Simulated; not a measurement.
# GdPd3: the cost of one run

Method: DFT PBE+U, scalar-relativistic, plane waves, PAW.

## (1) The starting structure

Symmetry: Pm-3m, No. 221, cubic system. The conventional cell has a = 4.155 Å, b = 4.155 Å, c = 4.155 Å, α = 90.00°, β = 90.00°, γ = 90.00°. Gd (site symmetry m-3m) has 12 Pd at 2.94 Å as nearest neighbours. Pd (site symmetry 4/mmm) is surrounded by 4 Gd at 2.94 Å and 8 Pd at 2.94 Å.

As a file:

```cif
data_structure
_symmetry_space_group_name_H-M 'P 1'
_symmetry_Int_Tables_number 1
_cell_length_a 5.8765
_cell_length_b 5.8765
_cell_length_c 5.8765
_cell_angle_alpha 60.000
_cell_angle_beta 60.000
_cell_angle_gamma 60.000
_cell_volume 143.50
loop_
_atom_site_label
_atom_site_type_symbol
_atom_site_fract_x
_atom_site_fract_y
_atom_site_fract_z
_atom_site_occupancy
Gd1 Gd 0.00000 0.00000 0.00000 1
Pd1 Pd 0.50000 0.00000 0.00000 1
Pd2 Pd 0.00000 0.50000 0.00000 1
Pd3 Pd 0.00000 0.00000 0.50000 1
Gd2 Gd 0.50000 0.50000 0.50000 1
Pd4 Pd 0.00000 0.50000 0.50000 1
Pd5 Pd 0.50000 0.00000 0.50000 1
Pd6 Pd 0.50000 0.50000 0.00000 1
```

## (2) Coarse mesh, to find the state of the open shells

The input, input.yaml:

```yaml
crystal:
  lattice:
    - [0.0, 4.1553070261, 4.1553070261]
    - [4.1553070261, 0.0, 4.1553070261]
    - [4.1553070261, 4.1553070261, 0.0]
  atoms:
    - { symbol: Gd, position: [0.0, 0.0, 0.0], spin: 7.0 }
    - { symbol: Pd, position: [0.5, 0.0, 0.0] }
    - { symbol: Pd, position: [0.0, 0.5, 0.0] }
    - { symbol: Pd, position: [0.0, 0.0, 0.5] }
    - { symbol: Gd, position: [0.5, 0.5, 0.5], spin: -7.0 }
    - { symbol: Pd, position: [1.0, 0.5, 0.5] }
    - { symbol: Pd, position: [0.5, 1.0, 0.5] }
    - { symbol: Pd, position: [0.5, 0.5, 1.0] }
basis:
  ecutwfc: 420
  ecutrho_ratio: 4
kpoints:
  mp_grid: { grid: [3, 3, 3] }
hamiltonian:
  xc: pbe
  hubbard: { sites: [{ species: Gd, l: f, u_eff: 6.0 }] }
scf:
  occupations: { method: gaussian, width: 0.05 }
output:
  forces: true
  stress: true
  eigenvalues: true
  populations: true
  hubbard: { sites: [{ species: Gd, l: f }] }
magnetization:
  spin_polarized: true
```

Command:

```bash
$ dft run input.yaml --threads 8 --pin off --max-ram 22528MiB --backend cpu --events-out ev --progress --plain --runs-dir out
```

What time and memory should one allow on 8 threads of Arm Neoverse V1, shared host?

About 3.1 s, with a peak of 0.67 GiB.
